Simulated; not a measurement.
# La6C: from a guess to a relaxed structure, part 2 of 4

Where does this trial cell of La6C go when cell and atoms are let free?

DFT PBE, scalar-relativistic, plane waves, PAW. The steps go on from the part before.

## (3) A loose first relaxation

Contents of input.yaml:

```yaml
crystal:
  lattice:
    - [5.70137974, 0.0, 0.0]
    - [0.0, 5.70137974, 0.0]
    - [0.0, 0.0, 5.70137974]
  atoms:
    - { symbol: La, position: [0.207, 0.5, 0.5] }
    - { symbol: La, position: [0.5, 0.207, 0.5] }
    - { symbol: La, position: [0.793, 0.5, 0.5] }
    - { symbol: La, position: [0.5, 0.793, 0.5] }
    - { symbol: La, position: [0.5, 0.5, 0.207] }
    - { symbol: La, position: [0.5, 0.5, 0.793] }
    - { symbol: C, position: [0.0, 0.0, 0.0] }
basis:
  ecutwfc: 420
kpoints:
  mp_grid: { grid: [4, 4, 4] }
hamiltonian:
  xc: pbe
scf:
  occupations: { method: gaussian, width: 0.1 }
  lower_state_search: "off"
output:
  forces: true
  stress: true
  eigenvalues: true
relax:
  adjacent_minimum: "off"
  f_tol: 0.04
  max_steps: 70
  cell: { stress_tol: 0.4 }
```

Run with:

```sh
dft run input.yaml --threads 1 --pin off --max-ram 2560MiB --backend cpu --events-out ev --progress --plain --runs-dir out
```

Standard output:

```text
Warning: RAYON_NUM_THREADS=1 ignored (pool sized by the plan → 1); use --threads N
Engine: dft, x86_64-unknown-linux-gnu
Pseudopotentials: kind: paw
Pseudopotential: La, paw, valence charge 11, recommended cutoff 420 eV (normal), La.paw
Pseudopotential: C, paw, valence charge 4, recommended cutoff 420 eV (normal), C.paw
Functional definition: PBE
  parameter kappa = 0.804
  parameter beta = 0.06672455060314922
  exchange = pbe_x(kappa = kappa, mu = beta*pi^2/3)
  correlation = pbe_c(beta = beta)
Crystal: 7 atoms, lattice volume = 185.328 Å³
Basis set: ecut = 420 eV, 3695 PW (Γ), exchange–correlation on 80×80×80 points (8 copies of the dense FFT grid, shifted against one another)
Bands: 42, of which v1, the nominal top of the filled ones, is band 35 counted from 1 (34 counted from 0)
Symmetry: 48 space group operations
Space group: Pm-3m (ITA 221), of the structure as read, at distance tolerance 5.7e-5 Å
k-points: 10 of 64
Non-local potential: La, projectors of the file, l = 0: 3, l = 1: 2, l = 2: 2, l = 3: 3
Non-local potential: C, projectors of the file, l = 0: 2, l = 1: 2, l = 2: 1
PAW form: soft (Blöchl's): semilocal exchange-correlation on the pseudo side does not see the compensation charge
PAW one-centre angular grid: La, 590 points (default); XC on 64 Gauss nodes
PAW one-centre angular grid: C, 110 points (default); XC on 64 Gauss nodes
Initial density: superposition of atomic densities (neutral atoms: chi_scale 0, normalization atom), corrected by the library's trained network
Initial wavefunctions: pseudopotential atomic-orbital guess
Functional: x = pbe(κ = 0.804, μ = 0.2195149727645171), c = pbe(β = 0.06672455060314922)
SCF iter   1: F=—  HF=-37714.361565 eV  |F-HF|=—  |Δ(HF+E_count)|=         —  Δρ=1.34e-1  dr2=6.71e1  ethr=1.77e-3  ⟨swp⟩=5.9  Hψ=2537  notcnv=0
preconditioner: auto → Kerker (q_TF=auto, 2.320 Å⁻¹)  [metal: Δε(μ)=0.008 eV  Ē_g=8.761 eV  σ=0.100 eV  W_gap=0.05  n_scr=32 (ndim 8)  ℏωp=18.1 eV  f_vac=0.000  D(μ)=12.79/eV (n_scr^D=146)]
SCF iter   2: F=—  HF=-37707.042606 eV  |F-HF|=—  |Δ(HF+E_count)|=    7.32e0  Δρ=4.48e-2  dr2=1.30e1  ethr=1.77e-3  ⟨swp⟩=4.6  Hψ=1112  notcnv=0  defer=11
SCF iter   3: F=—  HF=-37705.635994 eV  |F-HF|=—  |Δ(HF+E_count)|=    1.41e0  Δρ=2.48e-2  dr2=2.64e0  ethr=1.77e-3  ⟨swp⟩=5.3  Hψ=3527  notcnv=0
automatic band count: the SCF goes on with 49 bands, as 42 were too few: the levels above may hold too much charge
SCF iter   4: F=—  HF=-37705.094470 eV  |F-HF|=—  |Δ(HF+E_count)|=   5.42e-1  Δρ=7.26e-3  dr2=2.01e-1  ethr=1.77e-3  ⟨swp⟩=3.9  Hψ=1058  notcnv=0  defer=42
SCF iter   5: F=—  HF=-37705.066458 eV  |F-HF|=—  |Δ(HF+E_count)|=   2.80e-2  Δρ=2.29e-3  dr2=1.74e-2  ethr=2.88e-4  ⟨swp⟩=2.0  Hψ=656  notcnv=0  defer=42
SCF iter   6: F=—  HF=-37705.068358 eV  |F-HF|=—  |Δ(HF+E_count)|=   1.90e-3  Δρ=6.23e-4  dr2=9.51e-4  ethr=2.49e-5  ⟨swp⟩=2.1  Hψ=607  notcnv=0  defer=42
SCF iter   7: F=—  HF=-37705.069010 eV  |F-HF|=—  |Δ(HF+E_count)|=   6.52e-4  Δρ=2.05e-4  dr2=1.71e-4  ethr=1.36e-6  ⟨swp⟩=2.0  Hψ=789  notcnv=0  defer=42
SCF iter   8: F=—  HF=-37705.069086 eV  |F-HF|=—  |Δ(HF+E_count)|=   7.61e-5  Δρ=5.33e-5  dr2=6.48e-6  ethr=2.45e-7  ⟨swp⟩=2.0  Hψ=562  notcnv=0  defer=42
SCF iter   9: F=—  HF=-37705.069178 eV  |F-HF|=—  |Δ(HF+E_count)|=   9.25e-5  Δρ=1.14e-5  dr2=2.20e-7  ethr=9.25e-9  ⟨swp⟩=2.6  Hψ=931  notcnv=0  defer=42
SCF iter  10: F=-37705.069179 eV  HF=-37705.069179 eV  |F-HF|=1.66e-8  |Δ(HF+E_count)|=   2.65e-7  Δρ=3.36e-6  dr2=3.23e-8  ethr=1.43e-10  ⟨swp⟩=16.0  Hψ=2775  notcnv=0
SCF 1 converged in 10 iterations: F = -37705.069179 eV  dr2 = 3.23e-8
relax step   1: F+E_penalty+E_count = -37705.06917860 eV  Δ(F+E_penalty+E_count) = +0.000e0 eV  max|allowed force component| = 1.370e1 eV/Å  Δτ_max = 0.0000 Å  P = +85.414 GPa  Ω = 185.328 Å³  (10 SCF iters, dr2 threshold 1.00e-7 eV, accepted)
Crystal: 7 atoms, lattice volume = 213.763 Å³
Basis set: ecut = 420 eV, 4139 PW (Γ), exchange–correlation on 80×80×80 points (8 copies of the dense FFT grid, shifted against one another)
Bands: 49, of which v1, the nominal top of the filled ones, is band 35 counted from 1 (34 counted from 0)
Initial density: handed on by an earlier stage of this run
Initial wavefunctions: those handed on with the density
SCF iter   1: F=—  HF=-37729.844250 eV  |F-HF|=—  |Δ(HF+E_count)|=         —  Δρ=9.94e-2  dr2=8.97e1  ethr=3.10e-3  ⟨swp⟩=12.1  Hψ=2883  notcnv=0
preconditioner: auto → LDOS  [metal: Δε(μ)=0.072 eV  Ē_g=11.122 eV  σ=0.100 eV  W_gap=0.37  n_scr=32 (ndim 8)  ℏωp=18.8 eV  f_vac=0.013  D(μ)=9.09/eV (n_scr^D=80)  β→1.0]
SCF iter   2: F=—  HF=-37732.113852 eV  |F-HF|=—  |Δ(HF+E_count)|=    2.27e0  Δρ=1.09e-1  dr2=8.96e1  ethr=3.10e-3  ⟨swp⟩=7.7  Hψ=1994  notcnv=0  defer=49
SCF iter   3: F=—  HF=-37721.618871 eV  |F-HF|=—  |Δ(HF+E_count)|=    1.05e1  Δρ=6.37e-2  dr2=2.84e1  ethr=3.10e-3  ⟨swp⟩=6.1  Hψ=1577  notcnv=0  defer=52
SCF iter   4: F=—  HF=-37719.377437 eV  |F-HF|=—  |Δ(HF+E_count)|=    2.24e0  Δρ=4.16e-2  dr2=9.73e0  ethr=3.10e-3  ⟨swp⟩=4.5  Hψ=931  notcnv=0  defer=30
SCF iter   5: F=—  HF=-37722.023520 eV  |F-HF|=—  |Δ(HF+E_count)|=    2.65e0  Δρ=1.02e-1  dr2=5.58e1  ethr=3.10e-3  ⟨swp⟩=3.7  Hψ=934  notcnv=0  defer=33  recentre
SCF iter   6: F=—  HF=-37720.093068 eV  |F-HF|=—  |Δ(HF+E_count)|=    1.93e0  Δρ=6.98e-2  dr2=2.92e1  ethr=3.10e-3  ⟨swp⟩=3.1  Hψ=837  notcnv=0  defer=45
SCF iter   7: F=—  HF=-37718.711625 eV  |F-HF|=—  |Δ(HF+E_count)|=    1.38e0  Δρ=4.56e-3  dr2=2.86e-2  ethr=3.10e-3  ⟨swp⟩=2.6  Hψ=787  notcnv=0  defer=50
SCF iter   8: F=—  HF=-37718.750817 eV  |F-HF|=—  |Δ(HF+E_count)|=   3.92e-2  Δρ=7.93e-3  dr2=3.19e-1  ethr=4.09e-5  ⟨swp⟩=3.6  Hψ=1116  notcnv=0  defer=43
SCF iter   9: F=—  HF=-37718.738841 eV  |F-HF|=—  |Δ(HF+E_count)|=   1.20e-2  Δρ=5.20e-3  dr2=1.40e-1  ethr=4.09e-5  ⟨swp⟩=2.1  Hψ=714  notcnv=0  defer=40
SCF iter  10: F=—  HF=-37718.730073 eV  |F-HF|=—  |Δ(HF+E_count)|=   8.77e-3  Δρ=1.61e-3  dr2=1.15e-2  ethr=4.09e-5  ⟨swp⟩=2.0  Hψ=560  notcnv=0  defer=40
SCF iter  11: F=—  HF=-37718.729470 eV  |F-HF|=—  |Δ(HF+E_count)|=   6.03e-4  Δρ=8.04e-4  dr2=3.03e-3  ethr=1.64e-5  ⟨swp⟩=1.3  Hψ=465  notcnv=0  defer=40
SCF iter  12: F=—  HF=-37718.729260 eV  |F-HF|=—  |Δ(HF+E_count)|=   2.10e-4  Δρ=4.54e-5  dr2=4.89e-6  ethr=4.33e-6  ⟨swp⟩=1.9  Hψ=483  notcnv=0  defer=40
SCF iter  13: F=—  HF=-37718.729405 eV  |F-HF|=—  |Δ(HF+E_count)|=   1.45e-4  Δρ=9.22e-6  dr2=2.13e-7  ethr=1.00e-9  ⟨swp⟩=14.7  Hψ=3874  notcnv=0
SCF iter  14: F=-37718.729405 eV  HF=-37718.729405 eV  |F-HF|=2.73e-7  |Δ(HF+E_count)|=   1.04e-8  Δρ=8.35e-6  dr2=3.19e-7  ethr=3.04e-10  ⟨swp⟩=3.8  Hψ=2117  notcnv=0
SCF 2 converged in 14 iterations: F = -37718.729405 eV  dr2 = 3.19e-7
relax step   2: F+E_penalty+E_count = -37718.72940485 eV  Δ(F+E_penalty+E_count) = -1.366e1 eV  max|allowed force component| = 4.528e0 eV/Å  Δτ_max = 0.1050 Å  P = +47.704 GPa  Ω = 213.763 Å³  energy of the carried Pulay correction = -8.398e-3 eV  (14 SCF iters, dr2 threshold 7.00e-7 eV, accepted)
Crystal: 7 atoms, lattice volume = 245.016 Å³
Basis set: ecut = 420 eV, 4801 PW (Γ), exchange–correlation on 80×80×80 points (8 copies of the dense FFT grid, shifted against one another)
SCF iter   1: F=—  HF=-37729.935500 eV  |F-HF|=—  |Δ(HF+E_count)|=         —  Δρ=7.66e-2  dr2=5.56e1  ethr=3.10e-3  ⟨swp⟩=13.6  Hψ=2858  notcnv=0
preconditioner: auto → LDOS  [metal: Δε(μ)=0.052 eV  Ē_g=4.916 eV  σ=0.100 eV  W_gap=0.29  n_scr=32 (ndim 8)  ℏωp=12.2 eV  f_vac=0.038  D(μ)=9.25/eV (n_scr^D=80)  β→1.0]
SCF iter   2: F=—  HF=-37730.866943 eV  |F-HF|=—  |Δ(HF+E_count)|=   9.31e-1  Δρ=6.31e-2  dr2=4.06e1  ethr=3.10e-3  ⟨swp⟩=5.1  Hψ=1196  notcnv=0  defer=50
SCF iter   3: F=—  HF=-37726.548123 eV  |F-HF|=—  |Δ(HF+E_count)|=    4.32e0  Δρ=3.58e-2  dr2=9.50e0  ethr=3.10e-3  ⟨swp⟩=5.1  Hψ=1158  notcnv=0  defer=44
SCF iter   4: F=—  HF=-37725.955110 eV  |F-HF|=—  |Δ(HF+E_count)|=   5.93e-1  Δρ=9.73e-3  dr2=3.46e-1  ethr=3.10e-3  ⟨swp⟩=2.7  Hψ=795  notcnv=0  defer=45
SCF iter   5: F=—  HF=-37725.964690 eV  |F-HF|=—  |Δ(HF+E_count)|=   9.58e-3  Δρ=3.58e-3  dr2=1.23e-1  ethr=4.95e-4  ⟨swp⟩=2.4  Hψ=780  notcnv=0  defer=49
SCF iter   6: F=—  HF=-37725.965003 eV  |F-HF|=—  |Δ(HF+E_count)|=   3.13e-4  Δρ=4.11e-3  dr2=1.35e-1  ethr=1.75e-4  ⟨swp⟩=2.6  Hψ=783  notcnv=0  defer=49
SCF iter   7: F=—  HF=-37725.958873 eV  |F-HF|=—  |Δ(HF+E_count)|=   6.13e-3  Δρ=9.66e-4  dr2=7.67e-3  ethr=1.75e-4  ⟨swp⟩=1.9  Hψ=495  notcnv=0  defer=49
SCF iter   8: F=—  HF=-37725.959025 eV  |F-HF|=—  |Δ(HF+E_count)|=   1.52e-4  Δρ=1.27e-3  dr2=8.57e-3  ethr=1.10e-5  ⟨swp⟩=2.2  Hψ=890  notcnv=0  defer=41
SCF iter   9: F=—  HF=-37725.958960 eV  |F-HF|=—  |Δ(HF+E_count)|=   6.51e-5  Δρ=1.16e-3  dr2=8.69e-3  ethr=1.10e-5  ⟨swp⟩=1.0  Hψ=461  notcnv=0  defer=41
SCF iter  10: F=—  HF=-37725.958494 eV  |F-HF|=—  |Δ(HF+E_count)|=   4.65e-4  Δρ=8.93e-5  dr2=3.03e-5  ethr=1.10e-5  ⟨swp⟩=1.9  Hψ=496  notcnv=0  defer=41
SCF iter  11: F=—  HF=-37725.958830 eV  |F-HF|=—  |Δ(HF+E_count)|=   3.36e-4  Δρ=3.41e-5  dr2=4.86e-6  ethr=4.33e-8  ⟨swp⟩=2.3  Hψ=657  notcnv=0  defer=41
SCF iter  12: F=-37725.958829 eV  HF=-37725.958829 eV  |F-HF|=1.25e-7  |Δ(HF+E_count)|=   8.90e-7  Δρ=6.70e-6  dr2=2.40e-7  ethr=1.00e-9  ⟨swp⟩=15.5  Hψ=3433  notcnv=0
SCF 3 converged in 12 iterations: F = -37725.958829 eV  dr2 = 2.40e-7
relax step   3: F+E_penalty+E_count = -37725.95882900 eV  Δ(F+E_penalty+E_count) = -7.229e0 eV  max|allowed force component| = 1.649e0 eV/Å  Δτ_max = 0.0132 Å  P = +26.035 GPa  Ω = 245.016 Å³  energy of the carried Pulay correction = -1.636e-2 eV  (12 SCF iters, dr2 threshold 7.00e-7 eV, accepted)
[... from here on, the SCF cycles and remarks between the steps are left out ...]
relax step   4: F+E_penalty+E_count = -37730.01697964 eV  Δ(F+E_penalty+E_count) = -4.058e0 eV  max|allowed force component| = 6.045e-1 eV/Å  Δτ_max = 0.0068 Å  P = +12.970 GPa  Ω = 279.135 Å³  energy of the carried Pulay correction = -2.385e-2 eV  (10 SCF iters, dr2 threshold 7.00e-7 eV, accepted)
relax step   5: F+E_penalty+E_count = -37732.03792504 eV  Δ(F+E_penalty+E_count) = -2.021e0 eV  max|allowed force component| = 1.636e-1 eV/Å  Δτ_max = 0.0043 Å  P = +5.232 GPa  Ω = 316.285 Å³  energy of the carried Pulay correction = -3.089e-2 eV  (11 SCF iters, dr2 threshold 7.00e-7 eV, accepted)
relax step   6: F+E_penalty+E_count = -37732.66000344 eV  Δ(F+E_penalty+E_count) = -6.221e-1 eV  max|allowed force component| = 1.653e-3 eV/Å  Δτ_max = 0.0022 Å  P = +1.483 GPa  Ω = 347.434 Å³  energy of the carried Pulay correction = -3.607e-2 eV  (11 SCF iters, dr2 threshold 7.00e-7 eV, accepted)
relax step   7: F+E_penalty+E_count = -37732.73174075 eV  Δ(F+E_penalty+E_count) = -7.174e-2 eV  max|allowed force component| = 3.095e-2 eV/Å  Δτ_max = 0.0004 Å  P = +0.239 GPa  Ω = 361.488 Å³  energy of the carried Pulay correction = -3.822e-2 eV  (8 SCF iters, dr2 threshold 7.00e-7 eV, accepted)
relax step   8: F+E_penalty+E_count = -37733.76123991 eV  Δ(F+E_penalty+E_count) = -1.029e0 eV  max|allowed force component| = 5.740e-2 eV/Å  Δτ_max = 0.0000 Å  P = +2.851 GPa  Ω = 361.488 Å³  stress off target by 2.85e0 GPa  SCF on the basis re-selected at this cell (its energy is not comparable with the rows above)  (9 SCF iters)
relax step   9: F+E_penalty+E_count = -37734.20067208 eV  Δ(F+E_penalty+E_count) = -4.394e-1 eV  max|allowed force component| = 7.819e-2 eV/Å  Δτ_max = 0.0012 Å  P = +1.404 GPa  Ω = 396.233 Å³  energy of the carried Pulay correction = -5.288e-3 eV  (10 SCF iters, dr2 threshold 7.00e-7 eV, accepted)
relax step  10: F+E_penalty+E_count = -37734.44322392 eV  Δ(F+E_penalty+E_count) = -2.426e-1 eV  max|allowed force component| = 1.432e-2 eV/Å  Δτ_max = 0.0083 Å  P = +0.323 GPa  Ω = 444.183 Å³  energy of the carried Pulay correction = -1.558e-2 eV  (14 SCF iters, dr2 threshold 7.00e-7 eV, accepted)
relax step  11: F+E_penalty+E_count = -37734.45645245 eV  Δ(F+E_penalty+E_count) = -1.323e-2 eV  max|allowed force component| = 2.609e-2 eV/Å  Δτ_max = 0.0001 Å  P = -0.006 GPa  Ω = 460.701 Å³  energy of the carried Pulay correction = -1.873e-2 eV  (11 SCF iters, accepted)
Basis set: ecut = 420 eV, 9045 PW (Γ), exchange–correlation on 108×108×108 points (8 copies of the dense FFT grid, shifted against one another)
iter 1 solved again at ethr=2.55e-5 eV; its pass at ethr=3.10e-3 eV (dr2=1.78e-2 eV) is discarded
SCF iter   1: F=—  HF=-37734.484188 eV  |F-HF|=—  |Δ(HF+E_count)|=         —  Δρ=9.14e-4  dr2=1.22e-2  ethr=2.55e-5  ⟨swp⟩=4.2  Hψ=3662  notcnv=0
preconditioner: auto → LDOS  [metal: Δε(μ)=0.016 eV  Ē_g=1.992 eV  σ=0.100 eV  W_gap=0.09  n_scr=80 (ndim 8)  ℏωp=8.1 eV  f_vac=0.133  D(μ)=23.64/eV (n_scr^D=250)  β→1.0]
SCF iter   2: F=—  HF=-37734.484351 eV  |F-HF|=—  |Δ(HF+E_count)|=   1.63e-4  Δρ=9.29e-5  dr2=1.63e-4  ethr=1.75e-5  ⟨swp⟩=1.0  Hψ=490  notcnv=0
SCF iter   3: F=—  HF=-37734.484354 eV  |F-HF|=—  |Δ(HF+E_count)|=   2.53e-6  Δρ=3.66e-5  dr2=1.50e-5  ethr=2.32e-7  ⟨swp⟩=2.1  Hψ=629  notcnv=0
SCF iter   4: F=—  HF=-37734.484483 eV  |F-HF|=—  |Δ(HF+E_count)|=   1.29e-4  Δρ=8.07e-6  dr2=1.11e-6  ethr=2.14e-8  ⟨swp⟩=2.0  Hψ=798  notcnv=0
SCF iter   5: F=—  HF=-37734.484730 eV  |F-HF|=—  |Δ(HF+E_count)|=   2.47e-4  Δρ=3.31e-6  dr2=1.37e-7  ethr=1.59e-9  ⟨swp⟩=2.2  Hψ=764  notcnv=0
SCF iter   6: F=—  HF=-37734.484730 eV  |F-HF|=—  |Δ(HF+E_count)|=   6.03e-8  Δρ=1.81e-6  dr2=5.24e-8  ethr=1.96e-10  ⟨swp⟩=2.9  Hψ=956  notcnv=0
SCF iter   7: F=-37734.484730 eV  HF=-37734.484730 eV  |F-HF|=8.73e-11  |Δ(HF+E_count)|=   4.45e-9  Δρ=2.99e-7  dr2=7.64e-10  ethr=6.40e-12  ⟨swp⟩=9.2  Hψ=2258  notcnv=0
SCF 12 converged in 7 iterations: F = -37734.484730 eV  dr2 = 7.64e-10
relax step  12: F+E_penalty+E_count = -37734.48473026 eV  Δ(F+E_penalty+E_count) = -2.828e-2 eV  max|allowed force component| = 2.612e-2 eV/Å  Δτ_max = 0.0000 Å  P = +0.072 GPa  Ω = 460.701 Å³  stress off target by 7.18e-2 GPa  SCF on the basis re-selected at this cell (its energy is not comparable with the rows above)  (7 SCF iters)
basis re-selected at this cell: Δ(F+E_penalty+E_count) = -2.828e-2 eV, ΔP = +0.077 GPa vs the last step (what re-selecting the basis moved, of the pressure what is left beyond the Pulay correction that the steps carried, after the strain that the cell walked since its last selection, with what the two solves' SCF thresholds leave and, on support functions, any second-order correction that the steps lacked; it is no measure of the basis error at this ecutwfc). The dense FFT grid was sized anew with the basis: this SCF ran on 54×54×54 points, the steps before it on 48×48×48, so part of this shift can come from that change (see relax.cell in the input reference). This SCF's stress stands 7.18e-2 GPa from its target on what of the cell is left free (relax.cell.stress_tol is 4.00e-1 GPa) and its largest allowed force component is 2.61e-2 eV/Å (relax.f_tol is 4.00e-2 eV/Å): within both
SCF converged after 7 iterations
Free energy (F): -37734.484730 eV
Harris-Foulkes:  -37734.484730 eV  (|F-HF|=8.73e-11)
Internal energy: -37734.368211 eV  (E = F + TS)
E sigma→0 (E₀):  -37734.426471 eV
Entropy (-TS):   -0.116519 eV (-16.646 meV/atom)
Fermi energy:    3.684679 eV
--- Per-component energies (eV) ---
  E_band       = -760.817849
  E_kinetic    = 1244.212111
  E_local      = -5597.129524  (includes V_loc(G=0)·N_el)
  E_nonlocal   = 599.813593
  E_hartree    = 2153.785936
  E_xc         = -875.972708
  E_vxc        = -934.181262  (∫ρ·V_xc dr)
  E_paw        = -32594.211534  (= ΣΔE_a)
  E_vpaw       = -381.103683  (= ΣTr[D̂ρ^β])
  E_aug_tail   = 0.000000  (compensation charges beyond the density's cutoff)
  E_ewald      = -2664.866086
  E_smearing   = -0.116519  (= −TS)
  E_closure    = -0.000000  (closes the sum)
  Σ components = -37734.484730   (vs F -37734.484730, Δ=0.00e0)
--- Forces (eV/Å), atoms counted from 1 ---
  atom   1  La     0.02612415    -0.00000000     0.00000000
  atom   2  La    -0.00000000     0.02612415     0.00000000
  atom   3  La    -0.02612415     0.00000000    -0.00000000
  atom   4  La     0.00000000    -0.02612415    -0.00000000
  atom   5  La    -0.00000000     0.00000000     0.02612415
  atom   6  La     0.00000000    -0.00000000    -0.02612415
  atom   7  C     -0.00000000     0.00000000     0.00000000
  max |Σ_I F_I| component: 3.59e-17 eV/Å
--- Stress (GPa, compression-positive) ---
        0.071840       0.000000      -0.000000
        0.000000       0.071840      -0.000000
       -0.000000      -0.000000       0.071840
  P = ⅓ Tr σ = 0.0718 GPa (0.718 kbar)
--- Band table (eV; the first three rows and the last of 10) ---
  k-point 0: bands = ["-29.4752", "-29.1860", "-29.1860", "-28.9337", "-28.9337", "-28.9337", "-14.6673", "-13.4447", "-13.4447", "-13.3689", "-13.3689", "-13.3689", "-13.2734", "-13.2734", "-13.2734", "-12.9980", "-12.9980", "-12.9980", "-12.3030", "-12.3030", "-12.3030", "-11.6872", "-11.6872", "-11.6872", "-4.5399", "1.7226", "2.2447", "3.2714", "3.2714", "3.2714", "3.3167", "3.3876", "3.3876", "3.6764", "3.6764", "3.6764", "3.9116", "3.9116", "3.9116", "3.9533", "3.9533", "3.9533", "4.9497", "4.9497", "4.9617", "4.9652", "4.9652", "4.9652", "4.9770"]
  k-point 1: bands = ["-29.4530", "-29.2313", "-29.1860", "-28.9337", "-28.9337", "-28.9106", "-14.5771", "-13.8222", "-13.4447", "-13.4033", "-13.4033", "-13.2840", "-13.2840", "-13.2734", "-13.0682", "-12.9981", "-12.9050", "-12.9050", "-12.3671", "-12.3671", "-12.3030", "-11.7026", "-11.6713", "-11.6713", "-4.5396", "1.9305", "2.3561", "3.1140", "3.2269", "3.2458", "3.2458", "3.3803", "3.5551", "3.5899", "3.5899", "3.6957", "3.6957", "3.7848", "3.9416", "4.0036", "4.3113", "4.3566", "4.3566", "4.9081", "4.9229", "4.9305", "4.9305", "5.0057", "5.0146"]
  k-point 2: bands = ["-29.4208", "-29.2823", "-29.1860", "-28.9337", "-28.9337", "-28.8916", "-14.4182", "-14.0995", "-13.4447", "-13.4329", "-13.4329", "-13.2881", "-13.2881", "-13.2734", "-12.9981", "-12.9351", "-12.8037", "-12.8037", "-12.4490", "-12.4490", "-12.3030", "-11.7192", "-11.6569", "-11.6569", "-4.5393", "2.2460", "2.5123", "2.8225", "3.1572", "3.2015", "3.2015", "3.5412", "3.5497", "3.5497", "3.6333", "3.6333", "3.7364", "3.8467", "3.9070", "3.9180", "4.0711", "4.5234", "4.6513", "4.6513", "4.6876", "4.8837", "4.8837", "4.9658", "4.9836"]
  k-point 9: bands = ["-29.2823", "-29.2823", "-29.2823", "-29.1465", "-28.8270", "-28.8270", "-14.0578", "-14.0578", "-14.0578", "-13.5458", "-13.5458", "-13.5458", "-12.9087", "-12.6868", "-12.6868", "-12.6868", "-12.6790", "-12.6790", "-12.6790", "-12.6412", "-12.6412", "-12.6412", "-11.3540", "-11.3540", "-4.5388", "2.6684", "2.6684", "2.6684", "2.8479", "3.2206", "3.5750", "3.5750", "3.5750", "3.6238", "3.6238", "3.6238", "4.0213", "4.0213", "4.0213", "4.3452", "4.3452", "4.3804", "4.6266", "4.6266", "4.6266", "4.6368", "4.6368", "4.6368", "4.8774"]
--- Relaxed structure (10 steps of the walk, 10 accepted, 2 SCFs on fresh bases) ---
  F+E_penalty+E_count = -37734.48473026 eV   max|allowed force component| = 2.612e-2 eV/Å   (the final SCF, on the basis selected at the relaxed cell)
  cell:  # Å, volume = 460.7011 Å³
    - [7.7233625614180985, 5.4688385712495876e-33, -2.0543252740130515e-33]
    - [-6.800940116117422e-34, 7.7233625614180985, 2.953092581393761e-33]
    - [-6.804952470168234e-33, 2.4395112628904983e-33, 7.723362561418099]
  atoms:
    - { symbol: La, position: [0.19168057039468797, 0.49999999999999994, 0.5] }
    - { symbol: La, position: [0.49999999999999994, 0.19168057039468797, 0.5] }
    - { symbol: La, position: [0.8083194296053118, 0.49999999999999994, 0.5] }
    - { symbol: La, position: [0.49999999999999994, 0.8083194296053118, 0.5] }
    - { symbol: La, position: [0.49999999999999994, 0.49999999999999994, 0.191680570394688] }
    - { symbol: La, position: [0.49999999999999994, 0.49999999999999994, 0.8083194296053119] }
    - { symbol: C, position: [-3.3686349500125727e-19, 4.32964673514721e-19, 4.764309309342356e-19] }
```

It took 6.4 min on 1 thread of Intel Xeon at 2.50GHz (Skylake/Cascade Lake), shared host; peak memory 0.73 GiB.

Step by step:

| step | energy from step 1 (eV/cell) | largest force component (eV/Å) | pressure (GPa) | volume (Å³) |
| --- | --- | --- | --- | --- |
| 1 | 0.0000 | 13.6991 | 85.41 | 185.33 |
| 2 | -13.6602 | 4.5284 | 47.70 | 213.76 |
| 3 | -20.8897 | 1.6486 | 26.04 | 245.02 |
| 4 | -24.9478 | 0.6045 | 12.97 | 279.14 |
| 5 | -26.9687 | 0.1636 | 5.23 | 316.28 |
| 6 | -27.5908 | 0.0017 | 1.48 | 347.43 |
| 7 | -27.6626 | 0.0310 | 0.24 | 361.49 |
| 8 | -28.6921 | 0.0574 | 2.85 | 361.49 |
| 9 | -29.1315 | 0.0782 | 1.40 | 396.23 |
| 10 | -29.3740 | 0.0143 | 0.32 | 444.18 |
| 11 | -29.3873 | 0.0261 | -0.01 | 460.70 |
| 12 | -29.4156 | 0.0261 | 0.07 | 460.70 |

Step 1 is the start. Steps 8, 12 each repeat the geometry before them on a plane-wave basis chosen anew, so the energy can jump there without any move.

|  | before | after | change |
| --- | --- | --- | --- |
| a (Å) | 5.701 | 7.723 | +35.5 % |
| b (Å) | 5.701 | 7.723 | +35.5 % |
| c (Å) | 5.701 | 7.723 | +35.5 % |
| volume (Å³/atom) | 26.48 | 65.81 | +148.6 % |
| shortest distance (Å) | 2.360 | 2.961 | +25.4 % |
| space group (0.01 Å) | Pm-3m | Pm-3m | same |

Forces and stress were held to the start's 48 operations: a distortion of lower symmetry was not tested.

[end of part 2 of 4]
